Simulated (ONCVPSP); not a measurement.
**Pseudopotential generation for copper: ONCV, PBE**

Task: generate the file, and judge it by its errors in other configurations, its logarithmic derivatives, its ghosts and its cutoff.

The numbers are computed with ONCVPSP 4.0.1.1 (patched build) (PBE, scalar-relativistic, spin-unpolarised reference atom).

## 1. Settings

The settings as typed:

| Property | Result |
| --- | --- |
| element | copper (Cu, Z = 29) |
| type | optimised norm-conserving Vanderbilt (ONCV) |
| frozen core | [Ne] |
| valence charge | 19 |
| reference configuration | 3s2 3p6 3d10 4s1 |
| partial waves | 3s+4s: rc 1.15 bohr, ncon 3, nbas 7, qcut 11.2 1/bohr, 2 projectors; 3p: rc 1.20 bohr, ncon 3, nbas 6, qcut 9 1/bohr, 2 projectors, debl 3.5 Ha; 3d: rc 0.85 bohr, ncon 5, nbas 9, qcut 21.8 1/bohr, 3 projectors, debl 2.8 Ha |
| local potential | polynomial inside 0.85 bohr (lpopt 4, dvloc0 0 Ha) |
| core correction | not asked for |

An earlier all-electron run gives the scale for the radii.

All-electron outer shells of the reference configuration (PBE, scalar-relativistic, ld1.x):

```tsv
shell	level (eV)	outermost node (bohr)	outermost maximum (bohr)
2p	-916.98	–	0.16
3s	-114.70	0.29	0.61
3p	-72.14	0.26	0.62
3d	-5.04	–	0.60
4s	-4.61	0.89	2.27
4p	-0.70	0.97	3.65
```

## 2. Generating the potential

Cu.dat reads:

```
# ATOM AND REFERENCE CONFIGURATION
# atsym  z   nc   nv     iexc    psfile
  Cu 29.00    3    4        4      upf
#
#   n    l    f
    1    0    2.00
    2    0    2.00
    2    1    6.00
    3    0    2.00
    3    1    6.00
    3    2   10.00
    4    0    1.00
#
# PSEUDOPOTENTIAL AND OPTIMIZATION
# lmax
    2
#
#   l,   rc,      ep,       ncon, nbas, qcut
    0    1.15    0.00    3    7   11.20
    1    1.20    0.00    3    6    9.00
    2    0.85    0.00    5    9   21.80
#
# LOCAL POTENTIAL
# lloc, lpopt,  rc(5),   dvloc0
    4    4    0.85    0.00
#
# VANDERBILT-KLEINMAN-BYLANDER PROJECTORs
# l, nproj, debl
    0    2    0.90
    1    2    3.50
    2    3    2.80
#
# MODEL CORE CHARGE
# icmod, fcfact, rcfact
    0    0.00    0.00
#
# LOG DERIVATIVE ANALYSIS
# epsh1, epsh2, depsh
   -6.00    5.00    0.04
#
# OUTPUT GRID
# rlmax, drl
    6.00    0.01
#
# TEST CONFIGURATIONS
# ncnf
    4
# nvcnf
#   n    l    f
    4
    3    0    2.00
    3    1    6.00
    3    2   10.00
    4    0    0.00
#
    4
    3    0    2.00
    3    1    6.00
    3    2    9.00
    4    0    0.00
#
    4
    3    0    2.00
    3    1    6.00
    3    2    8.00
    4    0    0.00
#
    4
    3    0    2.00
    3    1    6.00
    3    2   10.00
    4    0    0.50
#
```

Run with:

```console
$ oncvpsp.x < Cu.dat > Cu.out
```

Output in Cu.out (without the consistency checks and plot data):

```text
ONCVPSP  (Optimized Norm-Conservinng Vanderbilt PSeudopotential)
scalar-relativistic version 4.0.1.1, modified

#   n    l    f        energy (Ha)
    1    0    2.00    -3.2527452E+02
    2    0    2.00    -3.9045224E+01
    2    1    6.00    -3.3698282E+01
    3    0    2.00    -4.2152924E+00
    3    1    6.00    -2.6512387E+00
    3    2   10.00    -1.8516466E-01
    4    0    1.00    -1.6941097E-01

Reference configufation results
  iterations    31
  all-electron total energy (Ha)   -1.65484922D+03

Begin loop to  construct optimized pseudo wave functions
and semi-local pseudopoentials for all angular momenta

Calculating optimized projector #   1

 for l=   0

    Fraction of norm inside rc  0.932761
    Optimizing pswf for qcut=  11.21 a_B^-1,  ecut=  62.84 Ha
    Residual kinetic energy error=  9.31D-07 Ha

    Energy error per electron        Cutoff
         Ha          eV             Ha
         0.01000     0.27211       30.26
         0.00100     0.02721       41.47
         0.00010     0.00272       49.59
         0.00001     0.00027       55.96

Calculating optimized projector #   2

 for l=   0

    Fraction of norm inside rc  0.027477
    Optimizing pswf for qcut=  11.21 a_B^-1,  ecut=  62.84 Ha
    Residual kinetic energy error=  2.44D-07 Ha

    Energy error per electron        Cutoff
         Ha          eV             Ha
         0.01000     0.27211        9.46
         0.00100     0.02721       32.82
         0.00010     0.00272       44.23
         0.00001     0.00027       52.31

   Wellstate for l =  1  n =  5
     eigenvalue =   0.8488
     asymptotic potential =   1.3488
     half-point radius =  4.7185

Calculating optimized projector #   1

 for l=   1

    Fraction of norm inside rc  0.914776
    Optimizing pswf for qcut=   9.01 a_B^-1,  ecut=  40.55 Ha
    Residual kinetic energy error=  1.57D-04 Ha

    Energy error per electron        Cutoff
         Ha          eV             Ha
         0.01000     0.27211       29.65
         0.00100     0.02721       35.85
         0.00010     0.00272       46.69
         0.00001     0.00027      116.59

Calculating optimized projector #   2

 for l=   1

    Fraction of norm inside rc  0.029155
    Optimizing pswf for qcut=   9.01 a_B^-1,  ecut=  40.55 Ha
    Residual kinetic energy error=  3.63D-05 Ha

    Energy error per electron        Cutoff
         Ha          eV             Ha
         0.01000     0.27211       22.68
         0.00100     0.02721       31.17
         0.00010     0.00272       37.80
         0.00001     0.00027       53.73

   Wellstate for l =  2  n =  5
     eigenvalue =   2.6148
     asymptotic potential =   3.1148
     half-point radius =  3.0661

   Wellstate for l =  2  n =  5
     eigenvalue =   5.4148
     asymptotic potential =   5.9148
     half-point radius =  2.0661

Calculating optimized projector #   1

 for l=   2

    Fraction of norm inside rc  0.491500
    Optimizing pswf for qcut=  21.79 a_B^-1,  ecut= 237.50 Ha
    Residual kinetic energy error=  2.35D-05 Ha

    Energy error per electron        Cutoff
         Ha          eV             Ha
         0.01000     0.27211      127.58
         0.00100     0.02721      158.31
         0.00010     0.00272      186.66

Calculating optimized projector #   2

 for l=   2

    Fraction of norm inside rc  0.054686
    Optimizing pswf for qcut=  21.79 a_B^-1,  ecut= 237.50 Ha
    Residual kinetic energy error=  5.24D-08 Ha

    Energy error per electron        Cutoff
         Ha          eV             Ha
         0.01000     0.27211      108.86
         0.00100     0.02721      145.12
         0.00010     0.00272      173.86
         0.00001     0.00027      198.00

Calculating optimized projector #   3

 for l=   2

    Fraction of norm inside rc  0.059672
    Optimizing pswf for qcut=  21.79 a_B^-1,  ecut= 237.50 Ha
    Residual kinetic energy error=  2.42D-07 Ha

    Energy error per electron        Cutoff
         Ha          eV             Ha
         0.01000     0.27211      122.82
         0.00100     0.02721      158.00
         0.00010     0.00272      186.67
         0.00001     0.00027      209.60

Construct Vanderbilt / Kleinmman-Bylander projectors

B matrix Hermiticity error, ll=   0
   1   2    4.2285E-04

  Orthonormal projector coefficients  1.1506E+01  2.1010E+00

B matrix Hermiticity error, ll=   1
   1   2   -3.3669E-04

  Orthonormal projector coefficients -2.2622E+00 -8.2504E-01

B matrix Hermiticity error, ll=   2
   1   2   -3.2706E-04
   1   3   -7.4242E-04
   2   3   -1.6335E-04

  Orthonormal projector coefficients -4.0255E+01 -1.4503E+01 -2.2318E+00

Pseudoatom total energy -196.563714

Diagnostic tests using Vanderbilt-Kleinman-Bylander pseudopotentials
  1 or more projectors used as specified by nproj input data

   l    rcore       rmatch      e in        delta e   norm test  slope test

   0   1.1508592   1.1858018  -4.2152924   0.0000148   1.0002326   1.0002219
   0   1.1508592   1.1858018  -0.1694110   0.0000070   1.0000670   1.0000494

   1   1.2000741   1.2365110  -2.6512387  -0.0000831   1.0002445   1.0002315
   1   1.2000741   1.2365110   0.8487613   0.0000607   1.0002761   1.0002761

   2   0.8533421   0.8792514  -0.1851647  -0.0000100   1.0001458   1.0000920
   2   0.8533421   0.8792514   2.6148353  -0.0000329   1.0004365   1.0004365
   2   0.8533421   0.8792514   5.4148353   0.0000365   1.0005748   1.0005748

 Testing for bound ghosts
   n   l    E NL Schr. Eq   E Basis Diag.   E Cutoff

   1   0       -4.215278       -4.215279    143.34
   2   0       -0.169404        0.076646    143.34

   2   1       -2.651322       -2.651222    108.17

   3   2       -0.185175       -0.131984    760.27

 Testing for highly-localized positive-energy ghosts
       l    <radius>/rc     E Basis Diag.   E Cutoff

Test configuration 0

   n   l     f        eae           eps        diff
   1   0  2.0000 -325.27451999
   2   0  2.0000  -39.04522397
   2   1  6.0000  -33.69828223
   3   0  2.0000   -4.21529237   -4.21527753    1.48D-05
   3   1  6.0000   -2.65123870   -2.65132182   -8.31D-05
   3   2 10.0000   -0.18516466   -0.18517466   -9.99D-06
   4   0  1.0000   -0.16941097   -0.16940395    7.02D-06

    Total energies and differences
      AE_ref= -1.65484922D+03  AE_tst= -1.65484922D+03  dif=  0.00D+00
      PS_ref= -1.96563714D+02  PS_tst= -1.96563714D+02  dif=  2.61D-12
      PSP excitation error= -2.61D-12

Test configuration 1

psatom: WARNING lschvkbb convergence error n,l,iter=   3   2  31
ea(ii),et,emin,emax -3.367247E-01 -3.703972E-01 -3.703972E-01 -3.703972E-01
run_config: WARNING for fully non-local PS atom, stg. 1
 WARNING no output for configuration 2

Test configuration 2

   n   l     f        eae           eps        diff
   1   0  2.0000 -326.21755518
   2   0  2.0000  -39.99094519
   2   1  6.0000  -34.64342349
   3   0  2.0000   -5.15541721   -5.15559922   -1.82D-04
   3   1  6.0000   -3.58743895   -3.58759344   -1.54D-04
   3   2  9.0000   -1.08881248   -1.08894576   -1.33D-04

    Total energies and differences
      AE_ref= -1.65484922D+03  AE_tst= -1.65376575D+03  dif=  1.08D+00
      PS_ref= -1.96563714D+02  PS_tst= -1.95480181D+02  dif=  1.08D+00
      PSP excitation error= -6.44D-05

Test configuration 3

psatom: WARNING lschvkbb convergence error n,l,iter=   3   2   3
ea(ii),et,emin,emax -1.851747E-01 -2.036921E-01 -2.036921E-01 -2.036921E-01
run_config: WARNING for fully non-local PS atom, stg. 1
 WARNING no output for configuration 4

Test configuration 4

psatom: WARNING lschvkbb convergence error n,l,iter=   3   2  27
ea(ii),et,emin,emax -2.419075E-01 -2.660983E-01 -2.660983E-01 -2.660983E-01
run_config: WARNING for fully non-local PS atom, stg. 1
 WARNING no output for configuration 5
```

Wall time 4.8 s (1 thread of Neoverse-V1, shared host).

Partial waves on a coarse radial grid (AE all-electron, PS pseudo):

```csv
r (bohr),3p AE,3p PS,3d AE,3d PS
0.060,-0.4106,0.0293,0.0314,0.0103
0.120,-0.6533,0.1141,0.1519,0.0752
0.180,-0.5010,0.2452,0.3244,0.2167
0.240,-0.1376,0.4092,0.5030,0.4146
0.300,0.2710,0.5901,0.6598,0.6223
0.360,0.6321,0.7705,0.7840,0.7944
0.420,0.9084,0.9347,0.8736,0.9077
0.480,1.0946,1.0698,0.9314,0.9652
0.540,1.2005,1.1672,0.9623,0.9840
0.600,1.2424,1.2232,0.9720,0.9817
0.660,1.2355,1.2375,0.9655,0.9684
0.720,1.1952,1.2149,0.9476,0.9480
0.780,1.1328,1.1622,0.9219,0.9218
0.840,1.0574,1.0880,0.8910,0.8909
0.900,0.9754,1.0009,0.8572,0.8571
0.960,0.8916,0.9088,0.8218,0.8217
1.020,0.8091,0.8181,0.7859,0.7858
1.080,0.7300,0.7331,0.7503,0.7502
1.140,0.6555,0.6558,0.7154,0.7153
1.200,0.5863,0.5862,0.6815,0.6814
1.260,0.5228,0.5226,0.6489,0.6488
1.320,0.4648,0.4647,0.6177,0.6176
1.380,0.4124,0.4123,0.5880,0.5879
1.440,0.3652,0.3651,0.5596,0.5596
1.500,0.3228,0.3227,0.5328,0.5327
1.560,0.2850,0.2849,0.5073,0.5072
```

## 3. The configuration tests of the same run

3 tests gave no usable energy difference (3s2 3p6 3d10 4s0; 3s2 3p6 3d8 4s0; 3s2 3p6 3d10 4s0.5).

Excitation and ionisation energies from 3s2 3p6 3d10 4s1, with the error of the potential.

```csv
valence configuration,charge,ΔE all-electron (eV),error AE − PS (meV)
3s2 3p6 3d9 4s0,+2,29.483,-1.8
```

## 4. Scattering by logarithmic derivatives

Taken from the files of the generation run. The phase is arctan(r·R′/R) of the radial function R, unwrapped, with energies in Ha. A pole is an energy at which the radial function vanishes at the test radius. The pseudo phase is shifted by a multiple of π to meet the all-electron one at the reference energy. Levels narrower than the energy grid can be missing from the poles. The last column is the largest difference on the grid between −0.5 and +0.5 Ha.

```tsv
channel	radius (bohr)	reference (Ha)	poles AE	poles PS	window around the reference with phases within 0.05 rad (Ha)	largest difference near zero (rad)
s	1.16	-0.17	-3.31	-3.31	the whole range	0.000
p	1.21	-2.65	-1.80	-1.80	the whole range	0.000
d	0.86	-0.19	3.55	3.55	the whole range	0.000
```

Phases (rad) along the scan:

```csv
E (Ha),p AE,p PS,d AE,d PS
-5.96,1.144,1.144,1.004,1.004
-5.40,1.076,1.076,0.949,0.949
-4.84,0.961,0.961,0.879,0.879
-4.28,0.732,0.732,0.786,0.786
-3.72,0.153,0.153,0.661,0.661
-3.16,-0.811,-0.811,0.489,0.489
-2.60,-1.306,-1.306,0.251,0.251
-2.04,-1.514,-1.514,-0.055,-0.055
-1.48,-1.632,-1.632,-0.394,-0.394
-0.92,-1.715,-1.715,-0.700,-0.700
-0.36,-1.787,-1.787,-0.938,-0.938
0.20,-1.859,-1.859,-1.112,-1.112
0.76,-1.939,-1.939,-1.240,-1.240
1.32,-2.041,-2.041,-1.336,-1.336
1.88,-2.180,-2.180,-1.412,-1.412
2.44,-2.391,-2.391,-1.474,-1.474
3.00,-2.720,-2.721,-1.526,-1.526
3.56,-3.181,-3.183,-1.572,-1.572
4.12,-3.640,-3.643,-1.613,-1.613
4.68,-3.964,-3.967,-1.653,-1.653
```

## 5. Convergence and ghost test

Read off the output, the cutoffs (Ha) at which the residual kinetic energy of the hardest occupied pseudo-wave falls to 1 and 0.1 mHa per electron: 158 Ha and 187 Ha.

The program's own ghost test: no bound ghost flagged; no localised positive-energy state flagged.

Cutoff (Ha) at which the first wave of each channel reaches a given error (Ha per electron):

```csv
error,s,p,d
1.0e-02,30.3,29.6,127.6
3.2e-03,36.2,33.1,143.7
1.0e-03,41.5,35.9,158.3
3.2e-04,45.9,38.7,172.1
1.0e-04,49.6,46.7,186.7
3.2e-05,52.7,80.3,207.5
```

## 6. Summary of results

| quantity | value |
| --- | --- |
| cutoffs for 1 and 0.1 mHa per electron, occupied waves | 158 Ha and 187 Ha |
| bound ghosts | none found |
| GHOST(+) flags | none at low energy |
| largest test error (AE − PS) | -1.8 meV, for 3s2 3p6 3d9 4s0 (3 tests unsolved) |
| largest phase difference near zero energy, channels read | 0.000 rad |

In words: The worst unpolarised test, 3s2 3p6 3d9 4s0, is off by 1.8 meV on 29.5 eV; by total energies transferability rates as very good where solved. Of the tests 3 gave no usable energy difference, which is a warning in itself. It counts as very hard, with 158 Ha needed at the looser tolerance. At the looser tolerance the 3d wave is the slowest; 3s needs 41 Ha. It is free of bound ghosts as far as tested. Near zero energy the phases of the channels with partial waves agree within 0.001 rad. All of this concerns the isolated atom, not yet a solid.
